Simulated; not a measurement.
# Hg2H3Br: from a guess to a relaxed structure, part 2 of 2

Where does this trial cell of Hg2H3Br go when cell and atoms are let free?

DFT PBE, scalar-relativistic, plane waves, PAW. The steps go on from the part before.

### Step 4. Relaxation on the finer mesh

The end of the coarse run is made exact in the group found at a tolerance of 0.06 Å and reduced to its primitive cell.

Contents of input.yaml:

```yaml
crystal:
  lattice:
    - [5.9128971901, 0.0, 0.0]
    - [-2.956448595, 5.1207191766, 0.0]
    - [0.0, 0.0, 2.9189340535]
  atoms:
    - { symbol: Hg, position: [0.3333333333, 0.6666666667, 0.0] }
    - { symbol: Hg, position: [0.6666666667, 0.3333333333, 0.0] }
    - { symbol: H, position: [0.5, 0.0, 0.5] }
    - { symbol: H, position: [0.5, 0.5, 0.5] }
    - { symbol: H, position: [0.0, 0.5, 0.5] }
    - { symbol: Br, position: [0.0, 0.0, 0.0] }
basis:
  ecutwfc: 420
kpoints:
  mp_grid: { grid: [9, 9, 12] }
hamiltonian:
  xc: pbe
scf:
  occupations: { method: gaussian, width: 0.1 }
output:
  forces: true
  stress: true
  eigenvalues: true
  write_density: true
  write_potential: true
  elf: true
  volumetric_format: npy
relax:
  adjacent_minimum: "off"
  f_tol: 0.01
  max_steps: 80
  cell: { stress_tol: 0.05 }
```

Launch:

```bash
$ dft run input.yaml --threads 1 --pin off --max-ram 2048MiB --backend cpu --events-out ev --progress --plain --runs-dir out
```

Standard output:

```text
Warning: RAYON_NUM_THREADS=1 ignored (pool sized by the plan → 1); use --threads N
Engine: dft, x86_64-unknown-linux-gnu
Pseudopotentials: kind: paw
Pseudopotential: Hg, paw, valence charge 20, recommended cutoff 420 eV (normal), Hg.paw
Pseudopotential: H, paw, valence charge 1, recommended cutoff 420 eV (normal), H.paw
Pseudopotential: Br, paw, valence charge 7, recommended cutoff 420 eV (normal), Br.paw
Functional definition: PBE
  parameter kappa = 0.804
  parameter beta = 0.06672455060314922
  exchange = pbe_x(kappa = kappa, mu = beta*pi^2/3)
  correlation = pbe_c(beta = beta)
Crystal: 6 atoms, lattice volume = 88.380 Å³
Basis set: ecut = 420 eV, 1689 PW (Γ), exchange–correlation on 80×80×40 points (8 copies of the dense FFT grid, shifted against one another)
Bands: 31, of which v1, the nominal top of the filled ones, is band 25 counted from 1 (24 counted from 0)
Symmetry: 24 space group operations
Space group: P6/mmm (ITA 191), of the structure as read, at distance tolerance 4.5e-5 Å
k-points: 84 of 972
Non-local potential: Hg, projectors of the file, l = 0: 3, l = 1: 2, l = 2: 2, l = 3: 1
Non-local potential: H, projectors of the file, l = 0: 2, l = 1: 1
Non-local potential: Br, projectors of the file, l = 0: 2, l = 1: 2, l = 2: 2
PAW form: soft (Blöchl's): semilocal exchange-correlation on the pseudo side does not see the compensation charge
PAW one-centre angular grid: Hg, 590 points (default); XC on 64 Gauss nodes
PAW one-centre angular grid: H, 110 points (default); XC on 64 Gauss nodes
PAW one-centre angular grid: Br, 110 points (default); XC on 64 Gauss nodes
Initial density: superposition of atomic densities (neutral atoms: chi_scale 0, normalization atom), corrected by the library's trained network
Initial wavefunctions: pseudopotential atomic-orbital guess
Functional: x = pbe(κ = 0.804, μ = 0.2195149727645171), c = pbe(β = 0.06672455060314922)
SCF iter   1: F=—  HF=-30454.247661 eV  |F-HF|=—  |Δ(HF+E_count)|=         —  Δρ=3.86e-3  dr2=1.39e-2  ethr=1.77e-3  ⟨swp⟩=6.0  Hψ=10563  notcnv=0  defer=2
preconditioner: auto → Kerker (q_TF=auto, 2.481 Å⁻¹)  [metal: Δε(μ)=0.017 eV  Ē_g=10.729 eV  σ=0.100 eV  W_gap=0.10  n_scr=32 (ndim 8)  ℏωp=23.0 eV  f_vac=0.000  D(μ)=2.63/eV (n_scr^D=14)]
SCF iter   2: F=—  HF=-30454.246054 eV  |F-HF|=—  |Δ(HF+E_count)|=   1.61e-3  Δρ=2.01e-3  dr2=3.86e-3  ethr=2.79e-5  ⟨swp⟩=2.1  Hψ=4320  notcnv=0  defer=4
SCF iter   3: F=—  HF=-30454.245523 eV  |F-HF|=—  |Δ(HF+E_count)|=   5.30e-4  Δρ=3.24e-4  dr2=1.42e-4  ethr=7.72e-6  ⟨swp⟩=2.0  Hψ=3675  notcnv=0  defer=4
SCF iter   4: F=—  HF=-30454.245525 eV  |F-HF|=—  |Δ(HF+E_count)|=   1.60e-6  Δρ=9.56e-5  dr2=1.54e-5  ethr=2.84e-7  ⟨swp⟩=2.0  Hψ=3270  notcnv=0  defer=4
SCF iter   5: F=—  HF=-30454.245524 eV  |F-HF|=—  |Δ(HF+E_count)|=   1.12e-6  Δρ=2.18e-5  dr2=2.06e-6  ethr=3.09e-8  ⟨swp⟩=1.9  Hψ=3400  notcnv=0  defer=4
SCF iter   6: F=—  HF=-30454.245523 eV  |F-HF|=—  |Δ(HF+E_count)|=   2.66e-7  Δρ=8.52e-6  dr2=2.33e-7  ethr=4.11e-9  ⟨swp⟩=1.7  Hψ=3125  notcnv=0  defer=4
SCF iter   7: F=-30454.245523 eV  HF=-30454.245523 eV  |F-HF|=2.84e-10  |Δ(HF+E_count)|=   1.61e-8  Δρ=1.81e-6  dr2=3.69e-9  ethr=2.00e-10  ⟨swp⟩=12.3  Hψ=18233  notcnv=0
SCF 1 converged in 7 iterations: F = -30454.245523 eV  dr2 = 3.69e-9
relax step   1: F+E_penalty+E_count = -30454.24552345 eV  Δ(F+E_penalty+E_count) = +0.000e0 eV  max|allowed force component| = 1.773e-17 eV/Å  Δτ_max = 0.0000 Å  P = +0.325 GPa  Ω = 88.380 Å³  (7 SCF iters, dr2 threshold 1.00e-7 eV, accepted)
Crystal: 6 atoms, lattice volume = 90.146 Å³
Basis set: ecut = 420 eV, 1779 PW (Γ), exchange–correlation on 80×80×40 points (8 copies of the dense FFT grid, shifted against one another)
Initial density: handed on by an earlier stage of this run
Initial wavefunctions: those handed on with the density
iter 1 solved again at ethr=1.48e-5 eV; its pass at ethr=3.10e-3 eV (dr2=7.41e-3 eV) is discarded
SCF iter   1: F=—  HF=-30454.290459 eV  |F-HF|=—  |Δ(HF+E_count)|=         —  Δρ=1.96e-3  dr2=7.10e-3  ethr=1.48e-5  ⟨swp⟩=3.4  Hψ=15350  notcnv=0
preconditioner: auto → Kerker (q_TF=auto, 2.473 Å⁻¹)  [metal: Δε(μ)=0.007 eV  Ē_g=10.716 eV  σ=0.100 eV  W_gap=0.04  n_scr=20 (ndim 8)  ℏωp=22.8 eV  f_vac=0.000  D(μ)=2.12/eV (n_scr^D=6)]
SCF iter   2: F=—  HF=-30454.289348 eV  |F-HF|=—  |Δ(HF+E_count)|=   1.11e-3  Δρ=1.08e-3  dr2=2.92e-3  ethr=1.42e-5  ⟨swp⟩=1.0  Hψ=2608  notcnv=0
SCF iter   3: F=—  HF=-30454.288573 eV  |F-HF|=—  |Δ(HF+E_count)|=   7.74e-4  Δρ=3.21e-4  dr2=2.89e-4  ethr=5.83e-6  ⟨swp⟩=2.0  Hψ=3135  notcnv=0
SCF iter   4: F=—  HF=-30454.288488 eV  |F-HF|=—  |Δ(HF+E_count)|=   8.55e-5  Δρ=1.10e-4  dr2=2.33e-5  ethr=5.77e-7  ⟨swp⟩=2.0  Hψ=3806  notcnv=0
SCF iter   5: F=—  HF=-30454.288486 eV  |F-HF|=—  |Δ(HF+E_count)|=   1.45e-6  Δρ=3.98e-5  dr2=1.52e-6  ethr=4.66e-8  ⟨swp⟩=2.1  Hψ=3993  notcnv=0
SCF iter   6: F=-30454.288487 eV  HF=-30454.288487 eV  |F-HF|=1.25e-7  |Δ(HF+E_count)|=   6.54e-7  Δρ=1.14e-5  dr2=1.18e-7  ethr=1.20e-9  ⟨swp⟩=11.8  Hψ=20155  notcnv=0
SCF 2 converged in 6 iterations: F = -30454.288487 eV  dr2 = 1.18e-7
relax step   2: F+E_penalty+E_count = -30454.28848713 eV  Δ(F+E_penalty+E_count) = -4.296e-2 eV  max|allowed force component| = 2.467e-17 eV/Å  Δτ_max = 0.0000 Å  P = -0.015 GPa  Ω = 90.146 Å³  energy of the carried Pulay correction = -9.955e-4 eV  (6 SCF iters, dr2 threshold 6.00e-7 eV, accepted)
Crystal: 6 atoms, lattice volume = 90.316 Å³
Basis set: ecut = 420 eV, 1755 PW (Γ), exchange–correlation on 80×80×40 points (8 copies of the dense FFT grid, shifted against one another)
iter 1 solved again at ethr=7.59e-6 eV; its pass at ethr=3.10e-3 eV (dr2=3.79e-3 eV) is discarded
SCF iter   1: F=—  HF=-30454.296346 eV  |F-HF|=—  |Δ(HF+E_count)|=         —  Δρ=1.57e-3  dr2=3.73e-3  ethr=7.59e-6  ⟨swp⟩=2.2  Hψ=15483  notcnv=0
preconditioner: auto → Kerker (q_TF=auto, 2.472 Å⁻¹)  [metal: Δε(μ)=0.014 eV  Ē_g=10.760 eV  σ=0.100 eV  W_gap=0.08  n_scr=20 (ndim 8)  ℏωp=22.8 eV  f_vac=0.000  D(μ)=1.55/eV (n_scr^D=6)]
SCF iter   2: F=—  HF=-30454.295688 eV  |F-HF|=—  |Δ(HF+E_count)|=   6.57e-4  Δρ=8.22e-4  dr2=1.37e-3  ethr=7.46e-6  ⟨swp⟩=1.2  Hψ=2657  notcnv=0
SCF iter   3: F=—  HF=-30454.295327 eV  |F-HF|=—  |Δ(HF+E_count)|=   3.61e-4  Δρ=2.14e-4  dr2=1.26e-4  ethr=2.75e-6  ⟨swp⟩=2.0  Hψ=3431  notcnv=0
SCF iter   4: F=—  HF=-30454.295287 eV  |F-HF|=—  |Δ(HF+E_count)|=   4.00e-5  Δρ=8.15e-5  dr2=1.95e-5  ethr=2.51e-7  ⟨swp⟩=2.0  Hψ=3625  notcnv=0
SCF iter   5: F=—  HF=-30454.295283 eV  |F-HF|=—  |Δ(HF+E_count)|=   3.70e-6  Δρ=3.47e-5  dr2=1.21e-6  ethr=3.90e-8  ⟨swp⟩=2.3  Hψ=3802  notcnv=0
SCF iter   6: F=-30454.295284 eV  HF=-30454.295284 eV  |F-HF|=1.52e-8  |Δ(HF+E_count)|=   1.51e-7  Δρ=9.11e-6  dr2=7.60e-8  ethr=1.20e-9  ⟨swp⟩=11.8  Hψ=20097  notcnv=0
SCF 3 converged in 6 iterations: F = -30454.295284 eV  dr2 = 7.60e-8
relax step   3: F+E_penalty+E_count = -30454.29528358 eV  Δ(F+E_penalty+E_count) = -6.796e-3 eV  max|allowed force component| = 1.773e-17 eV/Å  Δτ_max = 0.0000 Å  P = +0.458 GPa  Ω = 90.316 Å³  energy of the carried Pulay correction = -1.089e-3 eV  (6 SCF iters, dr2 threshold 6.00e-7 eV, accepted)
[... 11 lines left out ...]
relax step   4: F+E_penalty+E_count = -30454.29535539 eV  Δ(F+E_penalty+E_count) = -7.181e-5 eV  max|allowed force component| = 2.082e-17 eV/Å  Δτ_max = 0.0000 Å  P = -0.259 GPa  Ω = 91.466 Å³  energy of the carried Pulay correction = -1.727e-3 eV  (6 SCF iters, dr2 threshold 6.00e-7 eV, accepted)
[... 10 lines left out ...]
relax step   5: F+E_penalty+E_count = -30454.29596235 eV  Δ(F+E_penalty+E_count) = -6.070e-4 eV  max|allowed force component| = 2.236e-17 eV/Å  Δτ_max = 0.0000 Å  P = -0.003 GPa  Ω = 91.006 Å³  energy of the carried Pulay correction = -1.473e-3 eV  (5 SCF iters, dr2 threshold 3.17e-7 eV, accepted)
Basis set: ecut = 420 eV, 1791 PW (Γ), exchange–correlation on 90×90×40 points (8 copies of the dense FFT grid, shifted against one another)
Initial wavefunctions: pseudopotential atomic-orbital guess (no wavefunctions were taken with the density)
iter 1 solved again at ethr=7.60e-8 eV; its pass at ethr=3.10e-3 eV (dr2=3.80e-5 eV) is discarded
SCF iter   1: F=—  HF=-30454.296521 eV  |F-HF|=—  |Δ(HF+E_count)|=         —  Δρ=3.32e-4  dr2=4.40e-6  ethr=7.60e-8  ⟨swp⟩=4.5  Hψ=18717  notcnv=0
preconditioner: auto → Kerker (q_TF=auto, 2.469 Å⁻¹)  [metal: Δε(μ)=0.019 eV  Ē_g=10.724 eV  σ=0.100 eV  W_gap=0.11  n_scr=20 (ndim 8)  ℏωp=22.7 eV  f_vac=0.000  D(μ)=1.56/eV (n_scr^D=6)]
SCF iter   2: F=—  HF=-30454.297383 eV  |F-HF|=—  |Δ(HF+E_count)|=   8.62e-4  Δρ=1.70e-4  dr2=1.13e-6  ethr=8.80e-9  ⟨swp⟩=2.0  Hψ=3858  notcnv=0
SCF iter   3: F=—  HF=-30454.297684 eV  |F-HF|=—  |Δ(HF+E_count)|=   3.01e-4  Δρ=5.80e-6  dr2=9.21e-9  ethr=2.25e-9  ⟨swp⟩=2.0  Hψ=3978  notcnv=0
SCF iter   4: F=—  HF=-30454.297684 eV  |F-HF|=—  |Δ(HF+E_count)|=   1.25e-7  Δρ=1.33e-6  dr2=2.55e-9  ethr=1.84e-11  ⟨swp⟩=2.3  Hψ=4380  notcnv=0
SCF iter   5: F=—  HF=-30454.297684 eV  |F-HF|=—  |Δ(HF+E_count)|=   7.09e-9  Δρ=4.04e-7  dr2=3.91e-10  ethr=5.11e-12  ⟨swp⟩=2.2  Hψ=3706  notcnv=0
SCF iter   6: F=-30454.297684 eV  HF=-30454.297684 eV  |F-HF|=3.64e-12  |Δ(HF+E_count)|=  1.06e-10  Δρ=8.06e-8  dr2=7.59e-12  ethr=1.00e-12  ⟨swp⟩=7.2  Hψ=12907  notcnv=0
SCF 6 converged in 6 iterations: F = -30454.297684 eV  dr2 = 7.59e-12
relax step   6: F+E_penalty+E_count = -30454.29768375 eV  Δ(F+E_penalty+E_count) = -1.721e-3 eV  max|allowed force component| = 4.857e-17 eV/Å  Δτ_max = 0.0000 Å  P = +0.000 GPa  Ω = 91.006 Å³  stress off target by 3.32e-2 GPa  SCF on the basis re-selected at this cell (its energy is not comparable with the rows above)  (6 SCF iters)
basis re-selected at this cell: Δ(F+E_penalty+E_count) = -1.721e-3 eV, ΔP = +0.003 GPa vs the last step (what re-selecting the basis moved, of the pressure what is left beyond the Pulay correction that the steps carried, after the strain that the cell walked since its last selection, with what the two solves' SCF thresholds leave and, on support functions, any second-order correction that the steps lacked; it is no measure of the basis error at this ecutwfc). The dense FFT grid was sized anew with the basis: this SCF ran on 45×45×20 points, the steps before it on 40×40×20, so part of this shift can come from that change (see relax.cell in the input reference). This SCF's stress stands 3.32e-2 GPa from its target on what of the cell is left free (relax.cell.stress_tol is 5.00e-2 GPa) and its largest allowed force component is 4.86e-17 eV/Å (relax.f_tol is 1.00e-2 eV/Å): within both
SCF converged after 6 iterations
Free energy (F): -30454.297684 eV
Harris-Foulkes:  -30454.297684 eV  (|F-HF|=3.64e-12)
Internal energy: -30454.289881 eV  (E = F + TS)
E sigma→0 (E₀):  -30454.293782 eV
Entropy (-TS):   -0.007803 eV (-1.301 meV/atom)
Fermi energy:    8.893220 eV
--- Per-component energies (eV) ---
  E_band       = -988.344115
  E_kinetic    = 1372.966462
  E_local      = -6973.276839  (includes V_loc(G=0)·N_el)
  E_nonlocal   = 219.663599
  E_hartree    = 2971.939270
  E_xc         = -728.248291
  E_vxc        = -657.994287  (∫ρ·V_xc dr)
  E_paw        = -22135.979100  (= ΣΔE_a)
  E_vpaw       = -893.580074  (= ΣTr[D̂ρ^β])
  E_aug_tail   = -0.001342  (compensation charges beyond the density's cutoff)
  E_ewald      = -5181.353638
  E_smearing   = -0.007803  (= −TS)
  E_closure    = 0.000000  (closes the sum)
  Σ components = -30454.297684   (vs F -30454.297684, Δ=0.00e0)
--- Forces (eV/Å), atoms counted from 1 ---
  atom   1  Hg    -0.00000000     0.00000000    -0.00000000
  atom   2  Hg     0.00000000    -0.00000000     0.00000000
  atom   3  H      0.00000000    -0.00000000     0.00000000
  atom   4  H      0.00000000     0.00000000     0.00000000
  atom   5  H      0.00000000    -0.00000000    -0.00000000
  atom   6  Br    -0.00000000     0.00000000     0.00000000
  max |Σ_I F_I| component: 1.39e-17 eV/Å
--- Stress (GPa, compression-positive) ---
        0.016824      -0.000000       0.000000
       -0.000000       0.016824       0.000000
        0.000000       0.000000      -0.033228
  P = ⅓ Tr σ = 0.0001 GPa (0.001 kbar)
--- Band table (eV; the first three rows and the last of 84) ---
  k-point 0: bands = ["-106.1333", "-106.1332", "-54.6220", "-54.6216", "-54.5468", "-54.5468", "-54.5433", "-54.5433", "-6.4717", "-0.6258", "0.1355", "1.2271", "1.3633", "1.3633", "1.9431", "1.9431", "2.5851", "2.5851", "2.7016", "2.7016", "5.3401", "5.3401", "5.4883", "5.6293", "5.6293", "10.6994", "13.6917", "13.6917", "15.1528", "17.3749", "17.3749"]
  k-point 1: bands = ["-106.1330", "-106.1329", "-54.6297", "-54.6293", "-54.5461", "-54.5461", "-54.5427", "-54.5427", "-6.3828", "-0.4209", "0.3291", "1.2986", "1.3587", "1.3587", "1.9629", "1.9629", "2.4242", "2.4242", "2.5943", "2.5943", "5.5657", "5.5972", "5.5972", "5.7193", "5.7193", "9.9551", "13.8831", "13.8831", "14.7843", "17.2341", "17.2341"]
  k-point 2: bands = ["-106.1322", "-106.1321", "-54.6509", "-54.6504", "-54.5444", "-54.5444", "-54.5409", "-54.5409", "-6.1259", "0.1780", "0.8771", "1.2940", "1.2940", "1.5017", "2.0107", "2.0107", "2.1393", "2.1393", "2.3249", "2.3249", "5.8164", "5.9744", "5.9744", "6.2237", "6.2237", "8.3449", "13.6959", "14.3948", "14.3948", "16.7106", "16.7106"]
  k-point 83: bands = ["-106.1291", "-106.1291", "-54.7367", "-54.7367", "-54.5373", "-54.5354", "-54.5354", "-54.5335", "-4.7097", "0.4223", "0.8140", "0.8140", "1.3905", "1.9747", "2.1259", "2.1259", "2.5038", "2.8863", "2.8863", "3.6844", "5.9735", "5.9735", "6.8374", "6.8374", "9.2061", "9.5737", "9.5737", "12.3319", "14.7161", "14.7161", "16.2555"]
--- Relaxed structure (5 steps of the walk, 5 accepted, 1 SCFs on fresh bases) ---
  F+E_penalty+E_count = -30454.29768375 eV   max|allowed force component| = 4.857e-17 eV/Å   (the final SCF, on the basis selected at the relaxed cell)
  cell:  # Å, volume = 91.0059 Å³
    - [6.125635477851796, -2.990625856523469e-11, 0.0]
    - [-3.0628177388999984, 5.304955938157837, 0.0]
    - [0.0, 0.0, 2.800506309958995]
  atoms:
    - { symbol: Hg, position: [0.33333333333333326, 0.6666666666666669, 0.0] }
    - { symbol: Hg, position: [0.6666666666666667, 0.3333333333333333, 0.0] }
    - { symbol: H, position: [0.5000000000000001, 0.0, 0.5] }
    - { symbol: H, position: [0.5, 0.5, 0.5] }
    - { symbol: H, position: [-2.7755575615628914e-17, 0.49999999999999994, 0.5] }
    - { symbol: Br, position: [-1.1205137357509841e-34, 2.089474237874307e-36, 0.0] }
```

Run time: 36 s. Hardware: 1 thread of Intel Xeon 6975P-C (Granite Rapids), shared host; peak memory 0.57 GiB.

Relaxation path:

| step | energy from step 1 (eV/cell) | largest force component (eV/Å) | pressure (GPa) | volume (Å³) |
| --- | --- | --- | --- | --- |
| 1 | 0.0000 | 0.0000 | 0.33 | 88.38 |
| 2 | -0.0430 | 0.0000 | -0.01 | 90.15 |
| 3 | -0.0498 | 0.0000 | 0.46 | 90.32 |
| 4 | -0.0498 | 0.0000 | -0.26 | 91.47 |
| 5 | -0.0504 | 0.0000 | 0.00 | 91.01 |
| 6 | -0.0522 | 0.0000 | 0.00 | 91.01 |

Step 1 is the start. Step 6 repeats the geometry before it on a plane-wave basis chosen anew for that cell, so its energy need not be comparable with the rows above.

|  | before | after | change |
| --- | --- | --- | --- |
| a (Å) | 5.913 | 6.126 | +3.6 % |
| b (Å) | 5.913 | 6.126 | +3.6 % |
| c (Å) | 2.919 | 2.801 | -4.1 % |
| volume (Å³/atom) | 14.73 | 15.17 | +3.0 % |
| shortest distance (Å) | 2.246 | 2.256 | +0.4 % |
| space group (0.01 Å) | P6/mmm | P6/mmm | same |

Forces and stress were held to the start's 24 operations: a distortion of lower symmetry was not tested.

Density in a lattice plane of the grid's cell (edges 6.13 and 6.13 Å, at 0.000 of the third edge), which holds Hg and Br.

Values in e/Å³, 12 rows by 12 columns:
```
 1.06  0.83  0.20  0.07  0.11  0.20  0.19  0.10  0.07  0.20  0.84  1.12
 0.58  0.20  0.08  0.18  0.78  1.54  0.71  0.17  0.08  0.19  0.57  0.84
 0.12  0.07  0.18  1.70  7.83  7.74  1.60  0.17  0.07  0.11  0.19  0.20
 0.05  0.11  0.78  7.83 16.43  7.79  0.82  0.10  0.05  0.07  0.08  0.07
 0.08  0.20  1.54  7.74  7.79  1.57  0.21  0.08  0.10  0.17  0.17  0.10
 0.10  0.19  0.71  1.60  0.82  0.21  0.11  0.21  0.82  1.60  0.71  0.19
 0.08  0.10  0.17  0.17  0.10  0.08  0.21  1.57  7.79  7.74  1.54  0.20
 0.05  0.07  0.08  0.07  0.05  0.10  0.82  7.79 16.43  7.83  0.78  0.11
 0.12  0.20  0.19  0.11  0.07  0.17  1.60  7.74  7.83  1.70  0.18  0.07
 0.58  0.84  0.57  0.19  0.08  0.17  0.71  1.54  0.78  0.18  0.08  0.20
 1.06  1.12  0.84  0.20  0.07  0.10  0.19  0.20  0.11  0.07  0.20  0.83
 0.08  1.06  0.58  0.12  0.05  0.08  0.10  0.08  0.05  0.12  0.58  1.06
```
Columns run along the first of these edges and rows up along the second, over one cell in 12 and 12 even steps from the bottom left corner. Atoms in the plane (fractional): Hg at (0.33, 0.67), Hg at (0.67, 0.33), Br at (1.00, 0.00).

ELF in the same plane.

Ten even steps from ' ' (0.01) to '@' (0.90):
```
  ==%%@@%%++..    ..........      ..**@@@@@@--  
##@@@@%%++..  ....::::::::::..    ::##@@@@@@##**
@@@@%%==..  ..::----------::::    ::##@@@@@@@@@@
%%**--    ..--====++++++==--::    ::**%%@@@@@@@@
--..    ::--==++++**++++==--::    ..--++**##**++
      ..--==++**####++++==::..      ....::::....
    ..::==++++##%%**++==--::..                  
  ....::==++++****++==--::..      ............  
....::--==++++++++==--::........::::----::::....
......::--======--::..........::--======--::....
......::::----::::........::--==++++++++==--::..
    ............      ..::--==++****++++==::....
                    ..::--==++**%%##++++==::..  
  ....::::....      ..::==++++####**++==--..    
--++**##**++--..    ::--==++++**++++==--::    ..
%%@@@@@@@@%%**::    ::--==++++++====--..    --**
@@@@@@@@@@@@##::    ::::----------::..  ..==%%@@
##**##@@@@@@##::    ..::::::::::....  ..++%%@@@@
    --@@@@@@**..      ..........    ..++%%@@%%==
    ++@@@@%%--        ......        --%%@@@@++  
```
Columns run along the first of these edges and rows up along the second, over one cell in 24 and 20 even steps from the bottom left corner. Atoms in the plane (fractional): Hg at (0.33, 0.67), Hg at (0.67, 0.33), Br at (1.00, 0.00).

Both are smooth fields of the valence electrons: close to the nuclei they are not physical.

Outside the cores ELF peaks at 1.00 at H; 0.91 beside Br, off the lines to its neighbours, 0.9 Å from Br.

### Step 5. Changing settings: preconditioner kerker_dos

input.yaml: that of step 4 with these lines changed.

```diff
@@ -20,10 +20,7 @@
   occupations: { method: gaussian, width: 0.1 }
+  mixing: { preconditioner: kerker_dos }
 output:
   forces: true
+  eigenvalues: true
   stress: true
-  eigenvalues: true
-  write_density: true
-  write_potential: true
-  elf: true
-  volumetric_format: npy
 relax:
```

Launch:

```bash
$ dft run input.yaml --threads 1 --pin off --max-ram 2048MiB --backend cpu --events-out ev --progress --plain --runs-dir out
```

Standard output (excerpt; [...] marks lines left out):

```text
Warning: RAYON_NUM_THREADS=1 ignored (pool sized by the plan → 1); use --threads N
[...]
Pseudopotentials: kind: paw
Pseudopotential: Hg, paw, valence charge 20, recommended cutoff 420 eV (normal), Hg.paw
Pseudopotential: H, paw, valence charge 1, recommended cutoff 420 eV (normal), H.paw
Pseudopotential: Br, paw, valence charge 7, recommended cutoff 420 eV (normal), Br.paw
Functional definition: PBE
[...]
Crystal: 6 atoms, lattice volume = 88.380 Å³
[...]
    - [-3.0628127580826034, 5.3049473111290455, 0.0]
    - [0.0, 0.0, 2.8005060097893706]
  atoms:
    - { symbol: Hg, position: [0.33333333333333337, 0.6666666666666667, 0.0] }
    - { symbol: Hg, position: [0.6666666666666669, 0.3333333333333333, 0.0] }
    - { symbol: H, position: [0.5000000000000001, 0.0, 0.5] }
    - { symbol: H, position: [0.5000000000000001, 0.5, 0.5] }
    - { symbol: H, position: [2.7755575615628914e-17, 0.49999999999999994, 0.5] }
    - { symbol: Br, position: [-1.966807780406636e-34, -2.0607439677376145e-34, 0.0] }
```

Wall time 31 s (1 thread of Intel Xeon 6975P-C (Granite Rapids), shared host); peak memory 0.57 GiB.

```tsv
run	ending	energy change	pressure (GPa)	gap (eV)	force (eV/Å)	cycles	time
step 4	converged	0	0.0	0.00	0.00	-	36 s
variant	converged	0.0 meV/atom	0.0	0.00	0.00	-	31 s
```

The changed mixing doesn't alter the result here (within 0.5 meV/atom).

### Step 6. Summary of results

This closing draws on all 2 parts. Changes of volume or cell count from the first structure of part 1.

```
                                                              quantity                                                                       value
                                symmetry at the end (tolerance 0.05 Å)                                                space group P6/mmm (No. 191)
                                                     conventional cell  a = 6.126 Å, b = 6.126 Å, c = 2.801 Å, α = 90.00°, β = 90.00°, γ = 120.00°
                                                                volume                                                               15.17 Å³/atom
energy over the elements (uncorrected; H, N, O, F and Cl as molecules)                                                               +0.56 eV/atom
                                                       gap on the mesh                                                                none (metal)
```

The space group P6/mmm (No. 191) is kept, and the volume per atom shrinks by 11.4 % from the first guess. With a positive formation energy it can't be a ground state. No finished test with a distortion of lower symmetry is shown, so the end may be a saddle point. The runs treat Hg without spin-orbit coupling.
